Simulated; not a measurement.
# Si₂H₄Cl₂: an energy map over angle Cl1–Si2–Si3 and dihedral Cl1–Si2–Si3–Cl4

Aim: map the energy of Cl2H4Si2, SMILES Cl[SiH2][SiH2]Cl over two coordinates, and find its wells, ridges and stiffness.

Method: RKS PBE-D4/def2-SVP; program: unnamed code.

### 1 The starting structure

SMILES `Cl[SiH2][SiH2]Cl`, 8 atoms, charge 0, spin multiplicity 1.

Atoms are counted from 1 here; the program's logs count them from 0.

Bond lengths: Cl1–Si2 2.087 Å, Si2–Si3 2.352 Å, Si2–H5 1.502 Å, Si2–H6 1.505 Å, Si3–Cl4 2.087 Å, Si3–H7 1.506 Å, Si3–H8 1.502 Å. Angles: Cl1–Si2–Si3 108.3°, Cl1–Si2–H5 109.0°, Cl1–Si2–H6 109.0°, Si3–Si2–H5 111.2°, Si3–Si2–H6 110.3°, H5–Si2–H6 108.9°, Si2–Si3–Cl4 108.4°, Si2–Si3–H7 110.3°, Si2–Si3–H8 111.1°, Cl4–Si3–H7 109.0°, Cl4–Si3–H8 109.0°, H7–Si3–H8 109.0°.

As a file:

```
Cl   -2.1442    1.5308   -0.0940
Si   -0.0929    1.1829    0.0692
Si    0.2620   -1.1422    0.1025
Cl   -0.3533   -1.9285   -1.7301
H     0.6064    1.8236   -1.0958
H     0.4103    1.8066    1.3436
H     1.7231   -1.4459    0.3014
H    -0.5264   -1.7927    1.2034
```

This geometry comes from a loose relaxation at PBE in a small basis, which is not shown.

### 2 Relaxing the molecule

input.yaml reads:

```yaml
crystal:
  periodic: [false, false, false]
  atoms:
    - { symbol: Cl, position_ang: [-2.144241, 1.530794, -0.094009] }
    - { symbol: Si, position_ang: [-0.092935, 1.182885, 0.069185] }
    - { symbol: Si, position_ang: [0.262001, -1.142238, 0.102497] }
    - { symbol: Cl, position_ang: [-0.353281, -1.928511, -1.730137] }
    - { symbol: H, position_ang: [0.6064, 1.823559, -1.095823] }
    - { symbol: H, position_ang: [0.410299, 1.806551, 1.343648] }
    - { symbol: H, position_ang: [1.723115, -1.445858, 0.301371] }
    - { symbol: H, position_ang: [-0.526359, -1.792681, 1.203368] }
basis:
  gaussian: { orbitals: def2-SVP }
hamiltonian:
  xc: pbe
  dispersion: d4
output:
  forces: true
relax:
  f_tol: 0.003
  max_steps: 120
```

Launch:

```
dft run input.yaml --threads 1 --pin off --max-ram 2560MiB --backend cpu --events-out ev --progress --plain --runs-dir out
```

Output:

```text
Warning: RAYON_NUM_THREADS=1 ignored (pool sized by the plan → 1); use --threads N
The last accepted step is kept in <dir> (removed where the run ends without a failure and the disk answers)
Engine: dft, aarch64-unknown-linux-gnu
Functional definition: PBE
  parameter kappa = 0.804
  parameter beta = 0.06672455060314922
  exchange = pbe_x(kappa = kappa, mu = beta*pi^2/3)
  correlation = pbe_c(beta = beta)
1014 factors; their error is unknown
mean field evaluation 1: about -40835.7580 eV, gradient 1.5e1 eV
mean field evaluation 2: about -40836.3328 eV, gradient 8.4e0 eV
mean field evaluation 4: about -40836.5603 eV, gradient 7.4e-1 eV
mean field evaluation 8: about -40836.4771 eV, gradient 1.1e-1 eV
mean field -40836.47715817 eV, -1500.7128556042 hartree, gradient 3.3e-5 eV, S^2 0.000000; 0 other end points of the search recorded, 0 dependent functions left out
the calculation of the forces begins
reference -40836.47719199 eV, -1500.7128568471 hartree; 33, 33 occupied and 59, 59 virtual orbitals, 1014 factors
relax step   1: F+E_penalty+E_count = -40836.70794072 eV  Δ(F+E_penalty+E_count) = +0.000e0 eV  max|allowed force component| = 2.370e-2 eV/Å  Δτ_max = 0.0000 Å  (23 SCF iters, accepted)
these checks for a lower state are left out or cut short: starts, cluster_reference, orbital_swaps, neighbouring_geometries, increment
1014 factors; their error is unknown
mean field evaluation 16: about -40836.5614 eV, gradient 3.9e-1 eV
mean field -40836.47727449 eV, -1500.7128598789 hartree, gradient 7.4e-6 eV, S^2 0.000000; 0 other end points of the search recorded, 0 dependent functions left out
the calculation of the forces begins
reference -40836.47730829 eV, -1500.7128611212 hartree; 33, 33 occupied and 59, 59 virtual orbitals, 1014 factors
relax step   2: F+E_penalty+E_count = -40836.70843490 eV  Δ(F+E_penalty+E_count) = -4.942e-4 eV  max|allowed force component| = 1.604e-2 eV/Å  Δτ_max = 0.0105 Å  (27 SCF iters, accepted)
these checks for a lower state are left out or cut short: starts, cluster_reference, orbital_swaps, neighbouring_geometries, increment
1014 factors; their error is unknown
mean field -40836.47643115 eV, -1500.7128288867 hartree, gradient 7.5e-6 eV, S^2 0.000000; 0 other end points of the search recorded, 0 dependent functions left out
the calculation of the forces begins
reference -40836.47646501 eV, -1500.7128301311 hartree; 33, 33 occupied and 59, 59 virtual orbitals, 1014 factors
relax step   3: F+E_penalty+E_count = -40836.70883031 eV  Δ(F+E_penalty+E_count) = -3.954e-4 eV  max|allowed force component| = 2.536e-2 eV/Å  Δτ_max = 0.0307 Å  (26 SCF iters, accepted)
these checks for a lower state are left out or cut short: starts, cluster_reference, orbital_swaps, neighbouring_geometries, increment
1014 factors; their error is unknown
mean field evaluation 32: about -40836.4766 eV, gradient 1.0e-1 eV
mean field -40836.47659832 eV, -1500.7128350302 hartree, gradient 7.4e-6 eV, S^2 0.000000; 0 other end points of the search recorded, 0 dependent functions left out
the calculation of the forces begins
reference -40836.47663220 eV, -1500.7128362752 hartree; 33, 33 occupied and 59, 59 virtual orbitals, 1014 factors
relax step   4: F+E_penalty+E_count = -40836.70910255 eV  Δ(F+E_penalty+E_count) = -2.722e-4 eV  max|allowed force component| = 8.734e-3 eV/Å  Δτ_max = 0.0141 Å  (28 SCF iters, accepted)
these checks for a lower state are left out or cut short: starts, cluster_reference, orbital_swaps, neighbouring_geometries, increment
1014 factors; their error is unknown
mean field -40836.47664268 eV, -1500.7128366603 hartree, gradient 4.8e-5 eV, S^2 0.000000; 0 other end points of the search recorded, 0 dependent functions left out
the calculation of the forces begins
reference -40836.47667656 eV, -1500.7128379055 hartree; 33, 33 occupied and 59, 59 virtual orbitals, 1014 factors
relax step   5: F+E_penalty+E_count = -40836.70911795 eV  Δ(F+E_penalty+E_count) = -1.540e-5 eV  max|allowed force component| = 4.397e-3 eV/Å  Δτ_max = 0.0017 Å  (17 SCF iters, accepted)
these checks for a lower state are left out or cut short: starts, cluster_reference, orbital_swaps, neighbouring_geometries, increment
1014 factors; their error is unknown
mean field -40836.47662759 eV, -1500.7128361060 hartree, gradient 1.1e-5 eV, S^2 0.000000; 0 other end points of the search recorded, 0 dependent functions left out
the calculation of the forces begins
reference -40836.47666149 eV, -1500.7128373516 hartree; 33, 33 occupied and 59, 59 virtual orbitals, 1014 factors
relax step   6: F+E_penalty+E_count = -40836.70912793 eV  Δ(F+E_penalty+E_count) = -9.973e-6 eV  max|allowed force component| = 1.586e-3 eV/Å  Δτ_max = 0.0041 Å  (21 SCF iters, accepted)
these checks for a lower state are left out or cut short: starts, cluster_reference, orbital_swaps, neighbouring_geometries, increment
1014 factors; their error is unknown
mean field -40836.47658871 eV, -1500.7128346771 hartree, gradient 1.2e-5 eV, S^2 0.000000; 0 other end points of the search recorded, 0 dependent functions left out
the calculation of the forces begins
reference -40836.47662262 eV, -1500.7128359232 hartree; 33, 33 occupied and 59, 59 virtual orbitals, 1014 factors
relax step   7: F+E_penalty+E_count = -40836.70913232 eV  Δ(F+E_penalty+E_count) = -4.390e-6 eV  max|allowed force component| = 3.313e-3 eV/Å  Δτ_max = 0.0040 Å  (21 SCF iters, accepted)
these checks for a lower state are left out or cut short: starts, cluster_reference, orbital_swaps, neighbouring_geometries, increment
1014 factors; their error is unknown
mean field -40836.47657703 eV, -1500.7128342480 hartree, gradient 6.1e-5 eV, S^2 0.000000; 0 other end points of the search recorded, 0 dependent functions left out
the calculation of the forces begins
reference -40836.47661094 eV, -1500.7128354942 hartree; 33, 33 occupied and 59, 59 virtual orbitals, 1014 factors
relax step   8: F+E_penalty+E_count = -40836.70913306 eV  Δ(F+E_penalty+E_count) = -7.400e-7 eV  max|allowed force component| = 1.413e-3 eV/Å  Δτ_max = 0.0013 Å  (17 SCF iters, accepted)
1014 factors; their error is unknown
mean field evaluation 64: about -40836.5632 eV, gradient 1.7e-1 eV
mean field -40836.47657703 eV, -1500.7128342480 hartree, gradient 6.1e-5 eV, S^2 0.000000; 1 other end points of the search recorded, 0 dependent functions left out
the calculation of the forces begins
reference -40836.47661094 eV, -1500.7128354942 hartree; 33, 33 occupied and 59, 59 virtual orbitals, 1014 factors
Total energy: -40836.70916697 eV, -1500.7213817705 hartree
Atom 0 at    -2.139750     1.490810    -0.111943 Å, force     0.000284    -0.000099     0.000172 eV/Å
Atom 1 at    -0.083243     1.184268     0.076922 Å, force    -0.000700    -0.001377    -0.000312 eV/Å
Atom 2 at     0.271501    -1.140196     0.110710 Å, force    -0.000700     0.001413    -0.000990 eV/Å
Atom 3 at    -0.376973    -1.888880    -1.727172 Å, force     0.000250     0.000043     0.000210 eV/Å
Atom 4 at     0.615621     1.814204    -1.094417 Å, force     0.000505     0.000364    -0.000643 eV/Å
Atom 5 at     0.392733     1.834904     1.347599 Å, force     0.000157     0.000364     0.000764 eV/Å
Atom 6 at     1.727909    -1.474879     0.287874 Å, force     0.000692    -0.000201    -0.000056 eV/Å
Atom 7 at    -0.522798    -1.785730     1.210527 Å, force    -0.000488    -0.000507     0.000855 eV/Å
Dipole moment:     0.310594     0.050738     0.232717 e Å
```

It took 25 s on 1 thread of Arm Neoverse V1, shared host; peak memory 0.13 GiB.

Step by step:

```
step  energy from step 1 (eV)  largest force component (eV/Å)
   1                   0.0000                          0.0237
   2                  -0.0005                          0.0160
   3                  -0.0009                          0.0254
   4                  -0.0012                          0.0087
   5                  -0.0012                          0.0044
   6                  -0.0012                          0.0016
   7                  -0.0012                          0.0033
   8                  -0.0012                          0.0014
```

Close pairs (by a distance rule), those that changed most:

```
   bond  before (Å)  after (Å)  change (Å)
Si3–Cl4       2.087      2.088      +0.001
Cl1–Si2       2.087      2.088      +0.001
 Si3–H7       1.506      1.505      -0.001
Si2–Si3       2.352      2.352      -0.001
 Si2–H6       1.505      1.505      -0.001
 Si3–H8       1.502      1.502      +0.000
 Si2–H5       1.502      1.502      +0.000
```

### 3 Plan of the scan

The axes are (1) angle Cl1–Si2–Si3: 15 values from 82.2 to 132.2 °; (2) dihedral Cl1–Si2–Si3–Cl4: 15 values from −180 to 156 °, periodic.

Nothing else is relaxed (all other coordinates rigid). Energies count from the relaxed molecule at the same level. Points are written as (first, second).

Of the runs on the grid, 3 are shown in the steps below; the others differ only in the two coordinates.

### 4 Grid point (82.2°, −36°)

input.yaml reads:

```yaml
crystal:
  periodic: [false, false, false]
  atoms:
    - { symbol: Cl, position_ang: [-2.076548, 0.590754, -0.105665] }
    - { symbol: Si, position_ang: [-0.083243, 1.184268, 0.076922] }
    - { symbol: Si, position_ang: [0.271501, -1.140196, 0.11071] }
    - { symbol: Cl, position_ang: [-1.331358, -1.992832, 1.141589] }
    - { symbol: H, position_ang: [0.615621, 1.814204, -1.094417] }
    - { symbol: H, position_ang: [0.392733, 1.834904, 1.347599] }
    - { symbol: H, position_ang: [0.31767, -1.712893, -1.28012] }
    - { symbol: H, position_ang: [1.548788, -1.475148, 0.827348] }
basis:
  gaussian: { orbitals: def2-SVP }
hamiltonian:
  xc: pbe
  dispersion: d4
output:
  forces: true
```

Launch:

```
dft run input.yaml --threads 1 --pin off --max-ram 2560MiB --backend cpu --events-out ev --progress --plain --runs-dir out
```

Output:

```text
Warning: RAYON_NUM_THREADS=1 ignored (pool sized by the plan → 1); use --threads N
[... 6 set-up lines as earlier in the session ...]
1014 factors; their error is unknown
mean field evaluation 1: about -40834.9623 eV, gradient 1.5e1 eV
mean field evaluation 2: about -40835.5564 eV, gradient 8.6e0 eV
mean field evaluation 4: about -40835.8124 eV, gradient 5.5e-1 eV
mean field evaluation 8: about -40835.7262 eV, gradient 1.2e-1 eV
mean field evaluation 16: about -40835.7263 eV, gradient 4.9e-5 eV
mean field -40835.72627611 eV, -1500.6852611977 hartree, gradient 4.9e-5 eV, S^2 0.000000; 0 other end points of the search recorded, 0 dependent functions left out
the calculation of the forces begins
reference -40835.72630990 eV, -1500.6852624395 hartree; 33, 33 occupied and 59, 59 virtual orbitals, 1014 factors
Total energy: -40835.98102909 eV, -1500.6946231970 hartree
Atom 0 at    -2.076548     0.590754    -0.105665 Å, force    -1.021744     1.761132    -0.447117 eV/Å
Atom 1 at    -0.083243     1.184268     0.076922 Å, force     0.692663    -1.246945     0.068005 eV/Å
Atom 2 at     0.271501    -1.140196     0.110710 Å, force     0.874681    -0.104771     0.198648 eV/Å
Atom 3 at    -1.331358    -1.992832     1.141589 Å, force     0.350297    -0.564387     0.267162 eV/Å
Atom 4 at     0.615621     1.814204    -1.094417 Å, force    -0.414499     0.213080    -0.096391 eV/Å
Atom 5 at     0.392733     1.834904     1.347599 Å, force    -0.469308     0.197049    -0.017505 eV/Å
Atom 6 at     0.317670    -1.712893    -1.280120 Å, force    -0.053192     0.036054     0.012739 eV/Å
Atom 7 at     1.548788    -1.475148     0.827348 Å, force     0.041102    -0.291212     0.014458 eV/Å
Dipole moment:     0.307442     0.356935    -0.121648 e Å
```

It took 2.8 s on 1 thread of Arm Neoverse V1, shared host; peak memory 0.12 GiB.

That is 70.3 kJ/mol from the zero.

(Part 1 of 2 ends here.)
